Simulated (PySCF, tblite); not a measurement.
# C6H11B2Cl: geometry, infrared bands and NMR shifts

Wanted: the infrared bands and NMR shifts of C6H11B2Cl (`C=C[C@@H]1BB(Cl)CCC1`), by calculation.

Computed with tblite 0.8.0 and PySCF 2.14.0, with density-fitted response routines of our own, on a single molecule in the gas phase. Atoms count from 0, in the outputs and in this text.

## Step 1: The molecule as given

20 atoms, charge 0, multiplicity 1; geometry from: force field or distance geometry start.

Bonds of the start (Å): C0–C1 1.35, C1–C2 1.50, C2–B3 1.62, B3–B4 1.66, B4–Cl5 1.85, B4–C6 1.59, C6–C7 1.54, C7–C8 1.54, C8–C2 1.55, C0–H9 1.08, C0–H10 1.07, C1–H11 1.09, C2–H12 1.10, B3–H13 1.17, C6–H14 1.12, C6–H15 1.11, C7–H16 1.11, C7–H17 1.12, C8–H18 1.12, C8–H19 1.11.

## Step 2: Optimising the geometry with GFN2-xTB

Job settings and geometry (Å):

```
{"job": {"kind": "relax", "xc": "GFN2-xTB", "basis": "xTB"}, "charge": 0, "multiplicity": 1}
C      3.177100    -0.101300    -0.138400
C      2.073700     0.665000     0.002300
C      0.728400     0.173800    -0.428000
B     -0.272300     1.429900    -0.646100
B     -1.895200     1.130900    -0.454400
Cl    -3.106100     2.504100    -0.702500
C     -2.308500    -0.166500     0.360900
C     -1.269300    -1.294800     0.220700
C      0.154900    -0.843100     0.585900
H      3.102200    -1.083500    -0.588200
H      4.131200     0.263900     0.195900
H      2.183200     1.632500     0.483200
H      0.812400    -0.315800    -1.413100
H      0.091400     2.381000    -1.229600
H     -2.411000     0.115900     1.438000
H     -3.299700    -0.524700     0.016200
H     -1.286300    -1.685300    -0.822500
H     -1.569000    -2.141000     0.888000
H      0.143300    -0.397400     1.613500
H      0.814700    -1.733000     0.615000
```

Started as:

```sh
$ OMP_NUM_THREADS=1 python probes_run.py task.json out
```

This one command runs all jobs of the session in turn.

What it wrote:

```text
step      E/eV     max force
  0    -691.79644    2.266
  1    -691.96827    1.929
  2    -692.10309    0.818
  3    -692.16111    0.620
  4    -692.18152    0.454
  5    -692.19249    0.232
  6    -692.19979    0.222
  7    -692.20658    0.301
  8    -692.21196    0.286
  9    -692.21598    0.153
 10    -692.21844    0.099
 11    -692.22011    0.109
 12    -692.22156    0.113
 13    -692.22268    0.079
 14    -692.22356    0.067
 15    -692.22445    0.079
 16    -692.22543    0.081
 17    -692.22631    0.093
 18    -692.22696    0.072
 19    -692.22750    0.066
 20    -692.22817    0.091
 21    -692.22909    0.087
 22    -692.23016    0.093
 23    -692.23120    0.085
 24    -692.23220    0.070
 25    -692.23332    0.097
 26    -692.23457    0.088
 27    -692.23569    0.081
 28    -692.23653    0.077
 29    -692.23726    0.066
 30    -692.23806    0.067
 31    -692.23887    0.072
 32    -692.23962    0.068
 33    -692.24027    0.064
 34    -692.24090    0.067
 35    -692.24163    0.073
 36    -692.24257    0.063
 37    -692.24376    0.085
 38    -692.24520    0.093
 39    -692.24680    0.099
 40    -692.24852    0.116
 41    -692.25031    0.109
 42    -692.25145    0.189
 43    -692.25337    0.128
 44    -692.25497    0.082
 45    -692.25780    0.078
 46    -692.25907    0.113
 47    -692.26221    0.140
 48    -692.26452    0.124
 49    -692.26677    0.109
 50    -692.26818    0.169
 51    -692.27072    0.145
 52    -692.27339    0.192
 53    -692.27576    0.185
 54    -692.27801    0.202
 55    -692.28068    0.091
 56    -692.28228    0.160
 57    -692.28366    0.173
 58    -692.28488    0.163
 59    -692.28756    0.131
 60    -692.28963    0.113
 61    -692.29127    0.089
 62    -692.29245    0.090
 63    -692.29326    0.084
 64    -692.29427    0.073
 65    -692.29519    0.066
 66    -692.29583    0.065
 67    -692.29654    0.075
 68    -692.29720    0.064
 69    -692.29789    0.051
 70    -692.29828    0.035
 71    -692.29851    0.028
 72    -692.29865    0.025
 73    -692.29881    0.025
 74    -692.29895    0.022
 75    -692.29906    0.028
 76    -692.29916    0.031
 77    -692.29927    0.031
 78    -692.29942    0.029
 79    -692.29958    0.023
 80    -692.29971    0.026
 81    -692.29981    0.032
 82    -692.29991    0.038
 83    -692.30003    0.040
 84    -692.30014    0.030
 85    -692.30023    0.024
 86    -692.30030    0.023
 87    -692.30037    0.024
 88    -692.30045    0.030
 89    -692.30055    0.022
 90    -692.30067    0.026
 91    -692.30084    0.031
 92    -692.30107    0.037
 93    -692.30133    0.040
 94    -692.30161    0.045
 95    -692.30197    0.054
 96    -692.30250    0.071
 97    -692.30335    0.099
 98    -692.30439    0.097
 99    -692.30564    0.069
100    -692.30661    0.076
101    -692.30746    0.079
102    -692.30809    0.075
103    -692.30891    0.050
104    -692.30977    0.069
105    -692.31033    0.097
106    -692.31102    0.068
107    -692.31158    0.058
108    -692.31174    0.073
109    -692.31225    0.092
110    -692.31259    0.105
111    -692.31373    0.070
112    -692.31448    0.077
113    -692.31566    0.074
114    -692.31698    0.171
115    -692.31859    0.143
116    -692.31851    0.169
117    -692.32103    0.091
118    -692.32206    0.081
119    -692.32358    0.144
120    -692.32496    0.086
121    -692.32670    0.094
122    -692.32925    0.087
123    -692.33049    0.072
124    -692.33106    0.065
125    -692.33175    0.059
126    -692.33209    0.060
127    -692.33242    0.051
128    -692.33272    0.042
129    -692.33299    0.071
130    -692.33328    0.077
131    -692.33359    0.058
132    -692.33386    0.028
133    -692.33405    0.024
134    -692.33415    0.024
135    -692.33423    0.020
136    -692.33429    0.014
137    -692.33434    0.014
138    -692.33438    0.009
```

The steps of the relaxation: (not every step is listed)

| step | energy from step 0 (eV) | largest force (eV/Å) |
| --- | --- | --- |
| 0 | 0.0000 | 2.2662 |
| 1 | -0.1718 | 1.9286 |
| 2 | -0.3066 | 0.8183 |
| 3 | -0.3647 | 0.6196 |
| 4 | -0.3851 | 0.4542 |
| 5 | -0.3961 | 0.2319 |
| 6 | -0.4034 | 0.2219 |
| 7 | -0.4101 | 0.3014 |
| 8 | -0.4155 | 0.2864 |
| 20 | -0.4317 | 0.0905 |
| 32 | -0.4432 | 0.0680 |
| 44 | -0.4585 | 0.0824 |
| 56 | -0.4858 | 0.1600 |
| 68 | -0.5008 | 0.0637 |
| 80 | -0.5033 | 0.0259 |
| 92 | -0.5046 | 0.0371 |
| 104 | -0.5133 | 0.0688 |
| 116 | -0.5221 | 0.1695 |
| 128 | -0.5363 | 0.0421 |
| 133 | -0.5376 | 0.0240 |
| 134 | -0.5377 | 0.0236 |
| 135 | -0.5378 | 0.0201 |
| 136 | -0.5379 | 0.0137 |
| 137 | -0.5379 | 0.0140 |
| 138 | -0.5379 | 0.0094 |

Distances of close pairs at the start and the end, largest changes first:

| bond | before (Å) | after (Å) | change (Å) |
| --- | --- | --- | --- |
| B4–Cl5 | 1.848 | 1.719 | -0.129 |
| C0–C1 | 1.351 | 1.321 | -0.030 |
| C8–H18 | 1.120 | 1.092 | -0.028 |
| C7–H17 | 1.119 | 1.092 | -0.026 |
| C6–H14 | 1.118 | 1.094 | -0.024 |
| C2–B3 | 1.621 | 1.598 | -0.023 |
| C7–H16 | 1.114 | 1.092 | -0.022 |
| C8–H19 | 1.108 | 1.092 | -0.016 |

The end geometry stands in the next job.

## Step 3: Harmonic vibrations with GFN2-xTB

Job settings and geometry (Å):

```
{"job": {"kind": "ir", "xc": "GFN2-xTB", "basis": "xTB"}, "charge": 0, "multiplicity": 1}
C      3.162795     0.515104    -0.318575
C      1.936176     0.556051     0.169529
C      0.750034    -0.160103    -0.410207
B     -0.196763     0.913163    -1.120090
B     -1.558374     1.253462    -0.252918
Cl    -2.135194     2.792468     0.250498
C     -2.313259    -0.032753     0.316827
C     -1.425838    -1.286289     0.266448
C      0.011605    -0.961139     0.679575
H      3.408618    -0.065158    -1.192652
H      3.974093     1.058779     0.135808
H      1.723276     1.150924     1.048875
H      1.123284    -0.862101    -1.163567
H      0.097361     1.239528    -2.206270
H     -2.617150     0.146969     1.352208
H     -3.241677    -0.229333    -0.226072
H     -1.417784    -1.693626    -0.747003
H     -1.831547    -2.054657     0.928632
H     -0.013225    -0.384881     1.607237
H      0.558420    -1.885730     0.878680
```

What it wrote:

```text
mode    cm-1     km/mol
  1      31.6      0.03
  2      63.5      0.90
  3      70.4      0.19
  4     159.4      1.24
  5     228.7      0.35
  6     233.5      0.62
  7     261.6      1.46
  8     318.4      1.18
  9     338.3      1.94
 10     381.8      4.24
 11     472.7      2.61
 12     510.5      0.09
 13     559.7     21.82
 14     630.7      7.10
 15     684.9     40.42
 16     740.5     35.44
 17     801.9      8.17
 18     876.4     77.74
 19     884.3     12.12
 20     902.5      7.28
 21     927.7     12.39
 22     949.2      2.63
 23     985.5      3.42
 24     997.8     14.77
 25    1024.1     11.81
 26    1055.0     17.47
 27    1072.8      7.41
 28    1085.9     47.29
 29    1124.6      5.78
 30    1139.4      6.12
 31    1188.2      8.57
 32    1195.5      0.74
 33    1224.5      1.48
 34    1290.3      3.17
 35    1301.0      4.38
 36    1303.1      6.96
 37    1336.8      5.54
 38    1345.4      0.48
 39    1414.9      9.37
 40    1453.3     12.92
 41    1487.4      2.21
 42    1495.3      0.34
 43    1701.9     33.23
 44    2631.8     97.84
 45    2924.4     23.98
 46    2943.1      9.31
 47    2961.3     30.55
 48    2962.2     30.74
 49    2969.5     60.92
 50    2979.0     61.85
 51    2981.5     69.11
 52    3046.3     41.75
 53    3097.6     22.45
 54    3121.2     52.96
```

The strongest bands and the atoms that carry them (share of the mass-weighted mode):

| cm⁻¹ | km/mol | atoms |
| --- | --- | --- |
| 876 | 77.7 | B4 51 %, H13 12 % |
| 1086 | 47.3 | C2 33 %, C1 12 %, H11 12 % |
| 2632 | 97.8 | H13 92 % |
| 2970 | 60.9 | H14 39 %, H15 36 % |
| 2979 | 61.9 | H18 51 %, H19 34 % |
| 2982 | 69.1 | H16 58 %, H17 27 % |
| 3046 | 41.8 | H11 91 % |
| 3121 | 53.0 | H10 48 %, H9 41 % |

## Step 4: NMR shieldings: PBE0/pcSseg-1

Same as in step 3 but for these lines:

```diff
@@ -1,2 +1,2 @@
-{"job": {"kind": "ir", "xc": "GFN2-xTB", "basis": "xTB"}, "charge": 0, "multiplicity": 1}
+{"job": {"kind": "nmr", "xc": "PBE0", "basis": "pcSseg-1"}, "charge": 0, "multiplicity": 1}
 C      3.162795     0.515104    -0.318575
```

With the program's defaults for keys left out, this is: GIAO PBE0/pcSseg-1 NMR shielding, non-relativistic, gas phase.

What it wrote:

```text
coarse grid: 17136 points
cycle   1  E = -744.4754570388  dE =  1.057e+00  |g| = 4.383e-01  |ddm| = 4.033e+00
cycle   2  E = -744.4746759795  dE =  7.811e-04  |g| = 4.596e-01  |ddm| = 8.552e-01
cycle   3  E = -744.5298311453  dE = -5.516e-02  |g| = 4.920e-02  |ddm| = 4.560e-01
cycle   4  E = -744.5302933542  dE = -4.622e-04  |g| = 2.635e-02  |ddm| = 8.638e-02
cycle   5  E = -744.5304468843  dE = -1.535e-04  |g| = 8.200e-03  |ddm| = 3.168e-02
cycle   6  E = -744.5304639466  dE = -1.706e-05  |g| = 2.871e-03  |ddm| = 9.998e-03
cycle   7  E = -744.5304658591  dE = -1.913e-06  |g| = 7.572e-04  |ddm| = 2.952e-03
final grid: 160504 points
cycle   8  E = -744.5802273556  dE = -6.139e-05  |g| = 8.798e-03  |ddm| = 3.843e-02
cycle   9  E = -744.5802191413  dE =  8.214e-06  |g| = 1.032e-02  |ddm| = 1.797e-02
cycle  10  E = -744.5802468796  dE = -2.774e-05  |g| = 1.633e-03  |ddm| = 1.076e-02
cycle  11  E = -744.5802474822  dE = -6.026e-07  |g| = 4.399e-04  |ddm| = 1.792e-03
cycle  12  E = -744.5802475302  dE = -4.796e-08  |g| = 1.051e-04  |ddm| = 4.151e-04
cycle  13  E = -744.5802475327  dE = -2.454e-09  |g| = 3.324e-05  |ddm| = 1.291e-04
cycle  14  E = -744.5802475329  dE = -2.901e-10  |g| = 7.689e-06  |ddm| = 4.155e-05
converged SCF energy = -744.5802475329

GIAO shielding tensors (ppm)
atom      isotropic    diamagn.    paramagn.     s11        s22        s33       span
  0 C       62.535     251.956    -189.421    -50.711     80.867    157.447    208.158
  1 C       46.306     255.609    -209.303    -73.078     60.265    151.731    224.809
  2 C      128.775     249.968    -121.193     94.451    120.837    171.037     76.586
  3 B        0.356     192.747    -192.391    -95.782    -27.794    124.644    220.426
  4 B        7.163     190.412    -183.249    -96.426      3.125    114.791    211.217
  5 Cl     614.488    1147.788    -533.301    320.351    454.227   1068.886    748.535
  6 C      147.030     251.891    -104.860    127.570    150.760    162.761     35.191
  7 C      155.925     247.832     -91.907    148.421    154.823    164.531     16.110
  8 C      145.155     247.951    -102.796    139.457    140.464    155.545     16.088
  9 H       26.086      30.984      -4.898     22.630     25.528     30.099      7.469
 10 H       26.336      28.073      -1.736     23.103     25.333     30.573      7.470
 11 H       26.238      31.761      -5.523     23.826     24.793     30.095      6.270
 12 H       28.562      33.923      -5.360     24.745     28.585     32.357      7.612
 13 H       22.616      30.163      -7.548     13.073     26.389     28.385     15.312
 14 H       29.920      30.376      -0.455     25.374     30.466     33.921      8.548
 15 H       30.053      28.739       1.315     24.877     29.794     35.488     10.611
 16 H       30.292      31.700      -1.409     25.949     29.569     35.357      9.407
 17 H       29.707      30.104      -0.396     24.303     28.515     36.305     12.002
 18 H       30.424      32.660      -2.236     26.990     30.454     33.829      6.839
 19 H       29.571      31.774      -2.203     24.775     29.026     34.912     10.138
```

Wall time 79 s (1 thread of Arm Neoverse N1, shared host); peak memory 1 GiB.

The references, computed at this level on geometries of the same kind, shield at (ppm): 1H TMS 31.72, 13C TMS 186.9, 11B BF3·OEt2 100.1, 35Cl HCl 950. Their shielding less the atom's gives the shift. The references are single molecules in the gas phase.

| atoms | environment | σ (ppm) | δ (ppm) | δ scaled to CDCl3 |
| --- | --- | --- | --- | --- |
| C1 | alkene CH | 46.3 | 140.6 | 135.3 |
| C0 | terminal =CH2 carbon | 62.5 | 124.4 | 119.5 |
| C2 | allylic sp3 CH bonded to B | 128.8 | 58.2 | 54.8 |
| C8 | sp3 CH2 in a ring | 145.2 | 41.8 | 38.9 |
| C6 | sp3 CH2 bonded to B | 147.0 | 39.9 | 37.0 |
| C7 | sp3 CH2 in a ring | 155.9 | 31.0 | 28.3 |
| H13 | hydrogen on a boron bonded to C, B, in a 6-membered ring | 22.62 | 9.10 | – |
| H9 | hydrogen on a terminal =CH2 carbon | 26.09 | 5.63 | 5.41 |
| H11 | hydrogen on an alkene CH | 26.24 | 5.48 | 5.27 |
| H10 | hydrogen on a terminal =CH2 carbon | 26.34 | 5.38 | 5.18 |
| H12 | hydrogen on an allylic sp3 CH bonded to B | 28.56 | 3.15 | 3.08 |
| H19 | hydrogen on an sp3 CH2 in a ring | 29.57 | 2.15 | 2.13 |
| H17 | hydrogen on an sp3 CH2 in a ring | 29.71 | 2.01 | 2.00 |
| H14 | hydrogen on an sp3 CH2 bonded to B | 29.92 | 1.80 | 1.80 |
| H15 | hydrogen on an sp3 CH2 bonded to B | 30.05 | 1.66 | 1.67 |
| H16 | hydrogen on an sp3 CH2 in a ring | 30.29 | 1.43 | 1.45 |
| H18 | hydrogen on an sp3 CH2 in a ring | 30.42 | 1.29 | 1.32 |
| B3 | boron bonded to C, B, H, in a 6-membered ring | 0.4 | 99.7 | – |
| B4 | boron bonded to C, B, Cl, in a 6-membered ring | 7.2 | 92.9 | – |
| Cl5 | chlorine bonded to B | 614 | 335 | – |

The scaled column applies a straight-line fit of computed shieldings to shifts measured in CDCl3, with any fitted terms for Cl, Br or S neighbours (root-mean-square error 0.16 ppm for H, 1.9 ppm for C).

The run also stored atomic charges by several schemes (e):

| atoms | Mulliken | IAO | Hirshfeld | ESP fit |
| --- | --- | --- | --- | --- |
| C0 | -0.13 | -0.32 | -0.10 | -0.43 |
| C1 | -0.21 | -0.12 | -0.03 | -0.26 |
| C2 | -0.46 | -0.23 | -0.09 | 0.27 |
| B3 | 0.22 | 0.06 | 0.11 | 0.13 |
| B4 | 0.30 | 0.10 | 0.11 | 0.12 |
| Cl5 | -0.20 | -0.03 | -0.06 | -0.16 |
| C6 | -0.44 | -0.40 | -0.15 | -0.12 |
| C7 | -0.21 | -0.25 | -0.07 | 0.10 |
| C8 | -0.15 | -0.25 | -0.07 | -0.23 |

Mayer bond orders: C0–C1 1.98, C1–C2 0.99, C2–B3 0.91, B3–B4 1.00, B4–Cl5 1.16, B4–C6 0.99, C6–C7 1.04, C7–C8 1.04, C8–C2 1.00.

Ring of atoms C2, B3, B4, C6, C7, C8: NICS(0) 2.4, NICS(1) -2.1, NICS(1)zz 0.5 ppm (means of both faces).

## Step 5: What came out

```
                                   quantity                                                                 value
  strongest single infrared mode (GFN2-xTB)                                                  2632 cm⁻¹, 98 km/mol
               zero-point energy (GFN2-xTB)                                                         99.9 kcal/mol
     13C shifts against TMS (PBE0/pcSseg-1)                              140.6, 124.4, 58.2, 41.8, 39.9, 31.0 ppm
      1H shifts against TMS (PBE0/pcSseg-1)  9.10, 5.63, 5.48, 5.38, 3.15, 2.15, 2.01, 1.80, 1.66, 1.43, 1.29 ppm
11B shifts against BF3·OEt2 (PBE0/pcSseg-1)                                                        99.7, 92.9 ppm
    35Cl shifts against HCl (PBE0/pcSseg-1)                                                               335 ppm
```

What this shows: Over 138 steps the energy fell by 0.538 eV; of the close pairs, B4–Cl5 changed most, 1.848 to 1.719 Å. All 54 modes are real, so the xTB geometry is a minimum. The strongest single mode, at 2632 cm⁻¹, moves mainly H13. Unscaled tight-binding wavenumbers are off by several per cent, some by more. Its intensities can rank the bands wrongly. The most deshielded carbon is C1 (alkene CH), at 140.6 ppm: as expected for a trigonal carbon in a double bond. At PBE0/pcSseg-1: The largest span, 749 ppm, is at Cl5, where the paramagnetic term is -533 ppm.
